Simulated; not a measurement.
# TiCo: magnetic states, part 4 of 4

Aim, for TiCo: relax the cell, then find which magnetic order is lowest, then follow the energy without spin against volume.

DFT PBEsol, scalar-relativistic, plane waves, PAW. The steps go on from the part before.

**8. V/V0 = 1.06, start: no spin polarisation**

The input, input.yaml:

```yaml
crystal:
  lattice:
    - [1.5110856174, 1.5110856174, 3.5585632237]
    - [1.5110856174, 3.5585632237, 1.5110856174]
    - [3.5585632237, 1.5110856174, 1.5110856174]
  atoms:
    - { symbol: Co, position: [0.0, 0.0, 0.0] }
    - { symbol: Ti, position: [0.5, 0.5, 0.5] }
basis:
  ecutwfc: 420
kpoints:
  mp_grid: { grid: [18, 18, 18] }
hamiltonian:
  xc: pbesol
scf:
  occupations: { method: gaussian, width: 0.1 }
  lower_state_search: "off"
output:
  forces: true
  stress: true
  eigenvalues: true
  write_density: true
  write_potential: true
  elf: true
  volumetric_format: npy
```

Launch:

```sh
$ dft run input.yaml --threads 1 --pin off --max-ram 2560MiB --backend cpu --events-out ev --progress --plain --runs-dir out
```

What it wrote:

```text
Warning: RAYON_NUM_THREADS=1 ignored (pool sized by the plan → 1); use --threads N
basis.fft_grid_basis auto: the FFT boxes are laid along the combinations [[1, -1, 0], [0, 1, 0], [0, -1, 1]] of the cell's own vectors, 2.896, 4.151 and 2.896 Å long. The dense box has 20×30×20 points. Along the cell's own vectors, as sized, it would have 30×30×30, 2.25 times as many. Of the 12 symmetry operations that the crystal satisfies within crystal.symmetry.tolerance (time reversal apart; of a slab, those that keep its plane) the dense box along the cell's own vectors carries 12, and the one as laid loses 8 of those. basis.fft_grid_basis: typed keeps the cell's own vectors: state it where this run's energies or levels are differenced outside the engine with another run's, or held beside a run that keeps those vectors. Those combinations have planes normal to reciprocal vector 3, as the cell's own vectors have. Each planar average written beside output.write_density, output.write_potential has a row for each plane of the box: 20. The volumetric files lie along those combinations, not along the cell's own vectors: a cube or XSF file states them, and fields.json those of NumPy files.
Engine: dft, x86_64-unknown-linux-gnu
Pseudopotentials: kind: paw
Pseudopotential: Co, paw, valence charge 17, recommended cutoff 420 eV (normal), Co.paw
Pseudopotential: Ti, paw, valence charge 12, recommended cutoff 420 eV (normal), Ti.paw
Functional definition: PBEsol
  exchange = pbesol_x
  correlation = pbesol_c
Crystal: 2 atoms, lattice volume = 27.588 Å³
Basis set: ecut = 420 eV, 529 PW (Γ), FFT grids on a1−a2, a2, −a2+a3, exchange–correlation on 40×60×40 points (8 copies of the dense FFT grid, shifted against one another)
Bands: 19, of which v1, the nominal top of the filled ones, is band 15 counted from 1 (14 counted from 0)
Symmetry: 12 space group operations
Space group: R-3m (ITA 166), of the structure as read, at distance tolerance 3.0e-5 Å
k-points: 580 of 5832
Non-local potential: Co, projectors of the file, l = 0: 3, l = 1: 2, l = 2: 3, l = 3: 1
Non-local potential: Ti, projectors of the file, l = 0: 3, l = 1: 2, l = 2: 3, l = 3: 1
PAW form: soft (Blöchl's): semilocal exchange-correlation on the pseudo side does not see the compensation charge
PAW frozen core: Co, regenerated for the run's functional, and the local potential with it (the file was generated under x = pbe(κ = 0.804, μ = 0.2195149727645171), c = pbe(β = 0.06672455060314922))
PAW frozen core: Ti, regenerated for the run's functional, and the local potential with it (the file was generated under x = pbe(κ = 0.804, μ = 0.2195149727645171), c = pbe(β = 0.06672455060314922))
PAW one-centre angular grid: Co, 590 points (default); XC on 64 Gauss nodes
PAW one-centre angular grid: Ti, 590 points (default); XC on 64 Gauss nodes
Initial density: superposition of atomic densities (neutral atoms: chi_scale 0, normalization atom), corrected by the library's trained network
Initial wavefunctions: pseudopotential atomic-orbital guess
Functional: x = pbesol(κ = 0.804, μ = 0.12345679012345678), c = pbesol(β = 0.046)
SCF iter   1: F=—  HF=-7567.032660 eV  |F-HF|=—  |Δ(HF+E_count)|=         —  Δρ=1.42e-2  dr2=2.57e-2  ethr=1.77e-3  ⟨swp⟩=3.6  Hψ=41695  notcnv=0
preconditioner: auto → Kerker (q_TF=auto, 2.751 Å⁻¹)  [metal: Δε(μ)=0.000 eV  Ē_g=3.894 eV  σ=0.100 eV  W_gap=0.00  n_scr=14 (ndim 8)  ℏωp=25.5 eV  f_vac=0.000  D(μ)=2.18/eV (n_scr^D=28)]
SCF iter   2: F=—  HF=-7567.025053 eV  |F-HF|=—  |Δ(HF+E_count)|=   7.61e-3  Δρ=4.53e-3  dr2=4.08e-3  ethr=8.88e-5  ⟨swp⟩=2.7  Hψ=22511  notcnv=0  defer=66
SCF iter   3: F=—  HF=-7567.024215 eV  |F-HF|=—  |Δ(HF+E_count)|=   8.39e-4  Δρ=1.53e-3  dr2=5.46e-4  ethr=1.41e-5  ⟨swp⟩=2.2  Hψ=13877  notcnv=0  defer=66
SCF iter   4: F=—  HF=-7567.024114 eV  |F-HF|=—  |Δ(HF+E_count)|=   1.01e-4  Δρ=4.72e-4  dr2=4.16e-5  ethr=1.88e-6  ⟨swp⟩=2.0  Hψ=13774  notcnv=0  defer=66
SCF iter   5: F=—  HF=-7567.024118 eV  |F-HF|=—  |Δ(HF+E_count)|=   4.09e-6  Δρ=1.64e-4  dr2=4.49e-6  ethr=1.43e-7  ⟨swp⟩=1.0  Hψ=10956  notcnv=0  defer=66
SCF iter   6: F=—  HF=-7567.024117 eV  |F-HF|=—  |Δ(HF+E_count)|=   9.38e-7  Δρ=4.04e-5  dr2=1.83e-7  ethr=1.55e-8  ⟨swp⟩=1.6  Hψ=13127  notcnv=0  defer=66
SCF iter   7: F=—  HF=-7567.024117 eV  |F-HF|=—  |Δ(HF+E_count)|=   4.95e-9  Δρ=2.34e-5  dr2=1.23e-7  ethr=3.45e-10  ⟨swp⟩=8.7  Hψ=69796  notcnv=0
SCF iter   8: F=-7567.024117 eV  HF=-7567.024117 eV  |F-HF|=1.25e-9  |Δ(HF+E_count)|=   6.28e-9  Δρ=2.80e-6  dr2=1.66e-9  ethr=3.45e-10  ⟨swp⟩=6.9  Hψ=57613  notcnv=0
the search or the solves at the SCF's close seem to have found levels that the self-consistency loop had missed (the run counts 1). By its estimate they hold under 1e-12 electrons; where the run keeps them, the occupations were computed again with them
SCF 1 converged in 8 iterations: F = -7567.024117 eV  dr2 = 1.66e-9
SCF converged after 8 iterations
Free energy (F): -7567.024117 eV
Harris-Foulkes:  -7567.024117 eV  (|F-HF|=1.25e-9)
Internal energy: -7567.013030 eV  (E = F + TS)
E sigma→0 (E₀):  -7567.018574 eV
Entropy (-TS):   -0.011087 eV (-5.544 meV/atom)
Fermi energy:    15.569160 eV
--- Per-component energies (eV) ---
  E_band       = -422.251291
  E_kinetic    = 728.959503
  E_local      = -4003.709142  (includes V_loc(G=0)·N_el)
  E_nonlocal   = 465.472722
  E_hartree    = 1687.039398
  E_xc         = -254.698456
  E_vxc        = -326.351472  (∫ρ·V_xc dr)
  E_paw        = -2506.457362  (= ΣΔE_a)
  E_vpaw       = -660.702034  (= ΣTr[D̂ρ^β])
  E_aug_tail   = 0.000176  (compensation charges beyond the density's cutoff)
  E_ewald      = -3683.947671
  E_core_change = 0.327804  (= ΣΔE_core)
  E_smearing   = -0.011087  (= −TS)
  E_closure    = 0.000000  (closes the sum)
  Σ components = -7567.024117   (vs F -7567.024117, Δ=0.00e0)
--- Forces (eV/Å), atoms counted from 1 ---
  atom   1  Co    -0.00000000     0.00000000     0.00000000
  atom   2  Ti     0.00000000     0.00000000    -0.00000000
  max |Σ_I F_I| component: 5.05e-29 eV/Å
--- Stress (GPa, compression-positive) ---
       -9.096896      -0.492269      -0.492269
       -0.492269      -9.096896      -0.492269
       -0.492269      -0.492269      -9.096896
  P = ⅓ Tr σ = -9.0969 GPa (-90.969 kbar)
--- Band table (eV; the first three rows and the last of 580) ---
  k-point 0: bands = ["-78.8679", "-42.4881", "-42.1844", "-42.1844", "-41.0123", "-17.4203", "-17.0631", "-17.0631", "8.2644", "12.0077", "13.7898", "13.7898", "14.0536", "14.0536", "16.1850", "17.2044", "17.2044", "18.5053", "18.7429"]
  k-point 1: bands = ["-78.8678", "-42.4880", "-42.1861", "-42.1847", "-41.0093", "-17.4184", "-17.0803", "-17.0670", "8.3543", "12.0602", "13.7779", "13.8110", "14.0114", "14.0830", "16.1960", "17.1363", "17.2428", "17.8791", "18.7009"]
  k-point 2: bands = ["-78.8674", "-42.4876", "-42.1911", "-42.1858", "-41.0005", "-17.4127", "-17.1296", "-17.0783", "8.6198", "12.2121", "13.7441", "13.8712", "13.8948", "14.1693", "16.2070", "16.9370", "17.2778", "17.3574", "18.5791"]
  k-point 579: bands = ["-78.8679", "-42.5094", "-42.1844", "-42.1844", "-40.9869", "-17.4572", "-17.0658", "-17.0658", "10.5733", "11.2333", "14.0896", "14.2930", "14.2930", "14.6695", "14.6695", "16.3769", "16.3769", "16.5110", "17.8747"]
```

It took 40 s on 1 thread of AMD EPYC (Zen 3), shared host; peak memory 0.55 GiB.

Axes a, b and c in the maps are those of this run's conventional cell (a, b, c = 2.896, 2.896, 11.398 Å).

Density in a lattice plane of the grid's cell (edges 2.90 and 11.40 Å, at 0.000 of the third edge), which holds Co and Ti.

Ten even steps from '0' (0.15 e/Å³) to '9' (56.94 e/Å³):
```
000000
000000
000000
000000
000000
000000
000000
000000
000000
100000
000000
000000
000000
000000
000000
000000
000000
000000
000000
910001
```
Columns run along the first of these edges and rows up along the second, over one cell in 6 and 20 even steps from the bottom left corner. Atoms in the plane (fractional): Co at (0.00, 0.00), Ti at (1.00, 0.50).

ELF in the same plane.

Ten even steps from '0' (0.02) to '9' (0.98):
```
422322
331013
531213
311211
332223
321112
321112
112221
641314
051215
641314
112221
321112
321112
332223
311211
531213
331013
422322
961316
```
Columns run along the first of these edges and rows up along the second, over one cell in 6 and 20 even steps from the bottom left corner. Atoms in the plane (fractional): Co at (0.00, 0.00), Ti at (1.00, 0.50).

Both are smooth fields of the valence electrons: close to the nuclei they are not physical.

The highest ELF values outside the cores: 0.62 between the atoms, 1.6 Å from Co.

This run gives -3783.5093 eV/atom at zero smearing, pressure -9.10 GPa and no gap on the mesh.

**9. V/V0 = 1.12, start: no spin polarisation**

The input, input.yaml:

```yaml
crystal:
  lattice:
    - [1.539075026, 1.539075026, 3.6244774769]
    - [1.539075026, 3.6244774769, 1.539075026]
    - [3.6244774769, 1.539075026, 1.539075026]
  atoms:
    - { symbol: Co, position: [0.0, 0.0, 0.0] }
    - { symbol: Ti, position: [0.5, 0.5, 0.5] }
basis:
  ecutwfc: 420
kpoints:
  mp_grid: { grid: [18, 18, 18] }
hamiltonian:
  xc: pbesol
scf:
  occupations: { method: gaussian, width: 0.1 }
  lower_state_search: "off"
output:
  forces: true
  stress: true
  eigenvalues: true
```

Launch:

```sh
$ dft run input.yaml --threads 1 --pin off --max-ram 2560MiB --backend cpu --events-out ev --progress --plain --runs-dir out
```

What it wrote (excerpt; [...] marks lines left out):

```text
Warning: RAYON_NUM_THREADS=1 ignored (pool sized by the plan → 1); use --threads N
[...]
[... 4 set-up lines as earlier in the session ...]
[...]
Crystal: 2 atoms, lattice volume = 29.149 Å³
[...]
--- Stress (GPa, compression-positive) ---
      -15.799761      -0.868505      -0.868505
       -0.868505     -15.799761      -0.868505
       -0.868505      -0.868505     -15.799761
  P = ⅓ Tr σ = -15.7998 GPa (-157.998 kbar)
--- Band table (eV; the first three rows and the last of 580) ---
  k-point 0: bands = ["-79.8201", "-43.4249", "-43.1436", "-43.1436", "-42.1317", "-18.5228", "-18.2194", "-18.2194", "7.4668", "11.2338", "12.9055", "12.9055", "13.1564", "13.1564", "15.1306", "16.0916", "16.0916", "17.3105", "17.5129"]
[...]
```

Run time: 28 s. Hardware: 1 thread of AMD EPYC (Zen 3), shared host; peak memory 0.57 GiB.

Read-out: -3783.4476 eV/atom at zero smearing, pressure -15.80 GPa and no gap on the mesh.

**10. V/V0 = 1.2, start: no spin polarisation**

Edit input.yaml of step 9 so:

```diff
@@ -2,5 +2,5 @@
   lattice:
-    - [1.539075026, 1.539075026, 3.6244774769]
-    - [1.539075026, 3.6244774769, 1.539075026]
-    - [3.6244774769, 1.539075026, 1.539075026]
+    - [1.5748802337, 1.5748802337, 3.7087977127]
+    - [1.5748802337, 3.7087977127, 1.5748802337]
+    - [3.7087977127, 1.5748802337, 1.5748802337]
   atoms:
```

Launch:

```sh
$ dft run input.yaml --threads 1 --pin off --max-ram 2560MiB --backend cpu --events-out ev --progress --plain --runs-dir out
```

What it wrote (excerpt; [...] marks lines left out):

```text
Warning: RAYON_NUM_THREADS=1 ignored (pool sized by the plan → 1); use --threads N
[...]
[... 4 set-up lines as earlier in the session ...]
[...]
Crystal: 2 atoms, lattice volume = 31.231 Å³
[...]
--- Stress (GPa, compression-positive) ---
      -22.023974      -1.239302      -1.239302
       -1.239302     -22.023974      -1.239302
       -1.239302      -1.239302     -22.023974
  P = ⅓ Tr σ = -22.0240 GPa (-220.240 kbar)
--- Band table (eV; the first three rows and the last of 580) ---
  k-point 0: bands = ["-80.9451", "-44.5337", "-44.2771", "-44.2771", "-43.4652", "-19.8370", "-19.5900", "-19.5900", "6.5414", "10.3154", "11.8558", "11.8558", "12.0911", "12.0911", "13.8818", "14.7720", "14.7720", "15.9135", "16.0576"]
[...]
```

Run time: 35 s. Hardware: 1 thread of AMD EPYC (Zen 3), shared host; peak memory 0.59 GiB.

Read-out: -3783.3230 eV/atom at zero smearing, pressure -22.02 GPa and no gap on the mesh.

**11. V/V0 = 1.3, start: no spin polarisation**

Edit input.yaml of step 10 so:

```diff
@@ -2,5 +2,5 @@
   lattice:
-    - [1.5748802337, 1.5748802337, 3.7087977127]
-    - [1.5748802337, 3.7087977127, 1.5748802337]
-    - [3.7087977127, 1.5748802337, 1.5748802337]
+    - [1.6174650341, 1.6174650341, 3.8090836942]
+    - [1.6174650341, 3.8090836942, 1.6174650341]
+    - [3.8090836942, 1.6174650341, 1.6174650341]
   atoms:
```

Launch:

```sh
$ dft run input.yaml --threads 1 --pin off --max-ram 2560MiB --backend cpu --events-out ev --progress --plain --runs-dir out
```

What it wrote (excerpt; [...] marks lines left out):

```text
Warning: RAYON_NUM_THREADS=1 ignored (pool sized by the plan → 1); use --threads N
[...]
[... 4 set-up lines as earlier in the session ...]
[...]
Crystal: 2 atoms, lattice volume = 33.834 Å³
[...]
--- Stress (GPa, compression-positive) ---
      -26.779571      -1.551240      -1.551240
       -1.551240     -26.779571      -1.551240
       -1.551240      -1.551240     -26.779571
  P = ⅓ Tr σ = -26.7796 GPa (-267.796 kbar)
--- Band table (eV; the first three rows and the last of 580) ---
  k-point 0: bands = ["-82.1598", "-45.7334", "-45.5013", "-45.5013", "-44.9168", "-21.2691", "-21.0746", "-21.0746", "5.5628", "9.3176", "10.7154", "10.7154", "10.9338", "10.9338", "12.5294", "13.3411", "13.3411", "14.4223", "14.4839"]
[...]
```

Wall time 34 s (1 thread of AMD EPYC (Zen 3), shared host); peak memory 0.6 GiB.

Result: -3783.1226 eV/atom at zero smearing, pressure -26.78 GPa and no gap on the mesh.

**12. What the volume changes**

The cell is scaled evenly at fixed fractional positions; V0 is the volume of the base cell. Start: no spin polarisation.

```
V/V0  energy above the lowest (meV/atom)  pressure (GPa)
1.06                                0.00            -9.1
1.12                                61.7           -15.8
1.20                                 186           -22.0
1.30                                 387           -26.8
```

**13. What came out**

This closing draws on all 4 parts. Changes of volume or cell count from the first structure of part 1.

| quantity | value |
| --- | --- |
| relaxed cell (conventional) | a = 2.840 Å, b = 2.840 Å, c = 11.179 Å, α = 90.00°, β = 90.00°, γ = 120.00° |
| space group (0.01 Å) | R-3m (No. 166) |
| volume | 13.01 Å³/atom |
| formation energy (elements from runs with the same settings, not shown) | -0.09 eV/atom |
| magnetic state | non-magnetic from all starts in the table |
| lowest point, start “no spin polarisation” | V/V0 = 1.06 |

In words: The relaxed volume is 9.5 % smaller than at the start. No start in the table keeps a moment. For the start “no spin polarisation” the lowest point lies at V/V0 = 1.06, the smallest volume tried; all points are expanded cells, and the minimum lies below them. 
